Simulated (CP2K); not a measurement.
# PBE/TZV2P-MOLOPT-PBE-GTH (core potential) run of CH2BCl2F (SMILES FB(Cl)CCl)

What is the energy change on altering one bond length of CH2BCl2F at PBE/TZV2P-MOLOPT-PBE-GTH (core potential)? 

The calculation is run with CP2K 2026.2.

## Step 1: The structure to begin with

CH2BCl2F: 7 atoms, total charge 0, spin state singlet. As SMILES, `FB(Cl)CCl`. The shape is that of a PBE0-D4/def2-TZVP optimisation. This is one conformer, not always the lowest.

Bond lengths: F1–B2 1.315 Å, B2–Cl3 1.747 Å, B2–C4 1.569 Å, C4–Cl5 1.795 Å, C4–H6 1.089 Å, C4–H7 1.087 Å. Angles: F1–B2–Cl3 118.1°, F1–B2–C4 120.1°, Cl3–B2–C4 121.8°, B2–C4–Cl5 103.6°, B2–C4–H6 113.2°, B2–C4–H7 114.4°, Cl5–C4–H6 107.3°, Cl5–C4–H7 107.4°, H6–C4–H7 110.3°.

## Step 2: A single-point energy at PBE/TZV2P-MOLOPT-PBE-GTH (core potential)

Input file molecule.xyz:

```xyz
7

F      1.449400    -0.768200     1.018700
B      0.354900    -0.746900     0.290100
Cl    -0.248500    -2.263700    -0.333500
C     -0.356700     0.616100    -0.021200
Cl     0.484700     1.203800    -1.493400
H     -0.209600     1.364300     0.756900
H     -1.413000     0.526600    -0.263300
```

Input file run.inp:

```
&FORCE_EVAL
  METHOD QUICKSTEP
  &DFT
    BASIS_SET_FILE_NAME BASIS_MOLOPT_UZH
    POTENTIAL_FILE_NAME POTENTIAL_UZH
    &QS
      METHOD GPW
      EPS_DEFAULT 1.0E-10
    &END QS
    &MGRID
      CUTOFF 400
      REL_CUTOFF 50
      NGRIDS 4
    &END MGRID
    &POISSON
      PERIODIC NONE
      POISSON_SOLVER MULTIPOLE
    &END POISSON
    &SCF
      SCF_GUESS ATOMIC
      EPS_SCF 1.0E-06
      MAX_SCF 50
      &OT
        MINIMIZER DIIS
        PRECONDITIONER FULL_ALL
      &END OT
      &OUTER_SCF
        EPS_SCF 1.0E-06
        MAX_SCF 8
      &END OUTER_SCF
    &END SCF
    &XC
      &XC_FUNCTIONAL PBE
      &END XC_FUNCTIONAL
    &END XC
    &PRINT
      &MOMENTS
        PERIODIC F
        REFERENCE COM
        MAX_MOMENT 1
      &END MOMENTS
      &MO_CUBES
        NLUMO 1
        NHOMO -1
        WRITE_CUBE F
      &END MO_CUBES
      &HIRSHFELD OFF
      &END HIRSHFELD
    &END PRINT
  &END DFT
  &SUBSYS
    &CELL
      ABC 9.9 10.6 9.5
      PERIODIC NONE
    &END CELL
    &TOPOLOGY
      COORD_FILE_NAME molecule.xyz
      COORD_FILE_FORMAT XYZ
      &CENTER_COORDINATES
      &END CENTER_COORDINATES
    &END TOPOLOGY
    &KIND F
      BASIS_SET TZV2P-MOLOPT-PBE-GTH-q7
      POTENTIAL GTH-PBE-q7
    &END KIND
    &KIND B
      BASIS_SET TZV2P-MOLOPT-PBE-GTH-q3
      POTENTIAL GTH-PBE-q3
    &END KIND
    &KIND Cl
      BASIS_SET TZV2P-MOLOPT-PBE-GTH-q7
      POTENTIAL GTH-PBE-q7
    &END KIND
    &KIND C
      BASIS_SET TZV2P-MOLOPT-PBE-GTH-q4
      POTENTIAL GTH-PBE-q4
    &END KIND
    &KIND H
      BASIS_SET TZV2P-MOLOPT-PBE-GTH-q1
      POTENTIAL GTH-PBE-q1
    &END KIND
  &END SUBSYS
&END FORCE_EVAL

&GLOBAL
  PROJECT run
  RUN_TYPE ENERGY
  PRINT_LEVEL MEDIUM
&END GLOBAL
```

The run is started by

```console
$ OMP_NUM_THREADS=1 cp2k.psmp -i run.inp > run.out 2>&1
```

Output (excerpt; [...] marks lines left out):

```text
CP2K| version string:                                       CP2K version 2026.2
[...]
 GLOBAL| Method name                                                        CP2K
[...]
 GLOBAL| Run type                                                         ENERGY
[...]
 DFT| Spin restricted Kohn-Sham (RKS) calculation                            RKS
 DFT| Multiplicity                                                             1
[...]
 DFT| Charge                                                                   0
[...]
 FUNCTIONAL| PBE:
 QS| Method:                                                                 GPW
[...]
 QS| Density cutoff [a.u.]:                                                200.0
[...]
 QS| Relative density cutoff [a.u.]:                                        25.0
[...]
                             - Atoms:                                          7
[...]
                             - Spherical basis functions:                    173
[...]
 Number of electrons:                                                         30
[...]
     1 OT DIIS     0.15E+00    1.2     0.12228561       -61.6493950208 -6.16E+01
[...]
    32 OT DIIS     0.15E+00    1.2     0.00000076       -64.0021941033 -1.28E-10
  *** SCF run converged in    32 steps ***
[...]
  Overlap energy of the core charge distribution:               0.00000206693041
  Self energy of the core charge distribution:               -153.95535774946597
  Core Hamiltonian energy:                                     40.80042398941714
  Hartree energy:                                              63.17527790892143
  Exchange-correlation energy:                                -14.02254031913363
  Total energy:                                               -64.00219410333061
[...]
                     Mulliken Population Analysis
 #  Atom  Element  Kind  Atomic population                           Net charge
       1     F        1          7.277905                             -0.277905
       2     B        2          2.280677                              0.719323
       3     Cl       3          7.316254                             -0.316254
       4     C        4          3.856448                              0.143552
       5     Cl       3          7.324906                             -0.324906
       6     H        5          0.973782                              0.026218
       7     H        5          0.970029                              0.029971
 # Total charge                             30.000000                 -0.000000
[...]
  Dipole moment [Debye]
    X= -0.1338373E+01 Y=  0.5449149E+00 Z=  0.9527998E+00  Total=      1.7308962
[...]
 WARNING : did not converge in ot_eigensolver
 number of iterations          299  exceeded maximum
 current gradient / target gradient   1.0808514808262001E-004  /    1.0000000000000001E-005
[...]
 HOMO - LUMO gap [eV] :    4.899328
 ENERGY| Total FORCE_EVAL ( QS ) energy [hartree]            -64.002194103330609
[...]
```

Wall time 44 s (1 thread of Intel Xeon 6975P-C (Granite Rapids), shared host); peak memory 0.82 GiB.

## Step 3: The distorted shape

Input file calc.inp:

```
&global
   project_name calc
   run_type ENERGY
   print_level MEDIUM
&end global

&force_eval
   method QUICKSTEP
   &dft
      basis_set_file_name BASIS_MOLOPT_UZH
      potential_file_name POTENTIAL_UZH
      &qs
         method GPW
         eps_default 1.0E-10
      &end qs
      &mgrid
         cutoff 400
         rel_cutoff 50
         ngrids 4
      &end mgrid
      &poisson
         periodic NONE
         poisson_solver MULTIPOLE
      &end poisson
      &scf
         scf_guess ATOMIC
         eps_scf 1.0E-06
         max_scf 30
         &ot
            minimizer CG
            preconditioner FULL_ALL
         &end ot
         &outer_scf
            eps_scf 1.0E-06
            max_scf 10
         &end outer_scf
      &end scf
      &xc
         &xc_functional PBE
         &end xc_functional
      &end xc
      &print
         &moments
            periodic F
            reference COM
            max_moment 1
         &end moments
         &mo_cubes
            nlumo 3
            nhomo -1
            write_cube F
         &end mo_cubes
         &hirshfeld OFF
         &end hirshfeld
      &end print
   &end dft
   &subsys
      &cell
         abc 10.2 10.6 9.5
         periodic NONE
      &end cell
      &coord
         F      1.766298    -0.741349     1.091332
         B      0.671798    -0.720049     0.362732
         Cl     0.068398    -2.236849    -0.260868
         C     -0.039802     0.642951     0.051432
         Cl     0.801598     1.230651    -1.420768
         H      0.107298     1.391151     0.829532
         H     -1.413000     0.526600    -0.263300
      &end coord
      &topology
         &center_coordinates
         &end center_coordinates
      &end topology
      &kind F
         basis_set TZV2P-MOLOPT-PBE-GTH-q7
         potential GTH-PBE-q7
      &end kind
      &kind B
         basis_set TZV2P-MOLOPT-PBE-GTH-q3
         potential GTH-PBE-q3
      &end kind
      &kind Cl
         basis_set TZV2P-MOLOPT-PBE-GTH-q7
         potential GTH-PBE-q7
      &end kind
      &kind C
         basis_set TZV2P-MOLOPT-PBE-GTH-q4
         potential GTH-PBE-q4
      &end kind
      &kind H
         basis_set TZV2P-MOLOPT-PBE-GTH-q1
         potential GTH-PBE-q1
      &end kind
   &end subsys
&end force_eval
```

The run is started by

```console
$ OMP_NUM_THREADS=1 cp2k.psmp -i calc.inp -o calc.out
```

Output (excerpt; [...] marks lines left out):

```text
CP2K| version string:                                       CP2K version 2026.2
[...]
 GLOBAL| Method name                                                        CP2K
[...]
 GLOBAL| Run type                                                         ENERGY
[...]
 DFT| Spin restricted Kohn-Sham (RKS) calculation                            RKS
 DFT| Multiplicity                                                             1
[...]
 DFT| Charge                                                                   0
[...]
 FUNCTIONAL| PBE:
 QS| Method:                                                                 GPW
[...]
 QS| Density cutoff [a.u.]:                                                200.0
[...]
 QS| Relative density cutoff [a.u.]:                                        25.0
[...]
                             - Atoms:                                          7
[...]
                             - Spherical basis functions:                    173
[...]
 Number of electrons:                                                         30
[...]
     1 OT CG       0.15E+00    1.3     0.12522983       -61.5979730738 -6.16E+01
[...]
    27 OT CG       0.90E-01    1.4     0.00000069       -63.9678805988 -1.41E-10
  *** SCF run converged in    27 steps ***
[...]
  Overlap energy of the core charge distribution:               0.00000172188897
  Self energy of the core charge distribution:               -153.95535774946597
  Core Hamiltonian energy:                                     40.56012372897153
  Hartree energy:                                              63.36071416548257
  Exchange-correlation energy:                                -13.93336246564756
  Total energy:                                               -63.96788059877048
[...]
  Dipole moment [Debye]
    X= -0.1163752E+01 Y=  0.5876596E+00 Z=  0.8784494E+00  Total=      1.5720480
[...]
 WARNING : did not converge in ot_eigensolver
 number of iterations          299  exceeded maximum
 current gradient / target gradient   2.6555155153498228E-004  /    1.0000000000000001E-005
[...]
 HOMO - LUMO gap [eV] :    4.906509
 ENERGY| Total FORCE_EVAL ( QS ) energy [hartree]            -63.967880598770478
[...]
```

It took 60 s on 1 thread of Intel Xeon 6975P-C (Granite Rapids), shared host; peak memory 0.84 GiB.

## Step 4: Results

Level: PBE/TZV2P-MOLOPT-PBE-GTH (core potential).

| quantity | value |
| --- | --- |
| first shape: total energy | -64.00219 Eh |
| first shape: dipole moment | 1.73 D |
| first shape: HOMO energy | -7.20 eV |
| first shape: LUMO energy | -2.31 eV |
| first shape: HOMO–LUMO gap | 4.90 eV |
| distorted shape: total energy | -63.96788 Eh |
| distorted shape: dipole moment | 1.57 D |
| distorted shape: HOMO energy | -7.23 eV |
| distorted shape: LUMO energy | -2.32 eV |
| distorted shape: HOMO–LUMO gap | 4.91 eV |
| energy change with the C4–H7 bond stretched from 1.087 to 1.414 Å | 0.934 eV |

What this shows: With the C4–H7 bond stretched from 1.087 to 1.414 Å the energy rises by 0.93 eV (90.1 kJ/mol). The first shape isn't relaxed at this level, so the change isn't measured from a minimum.
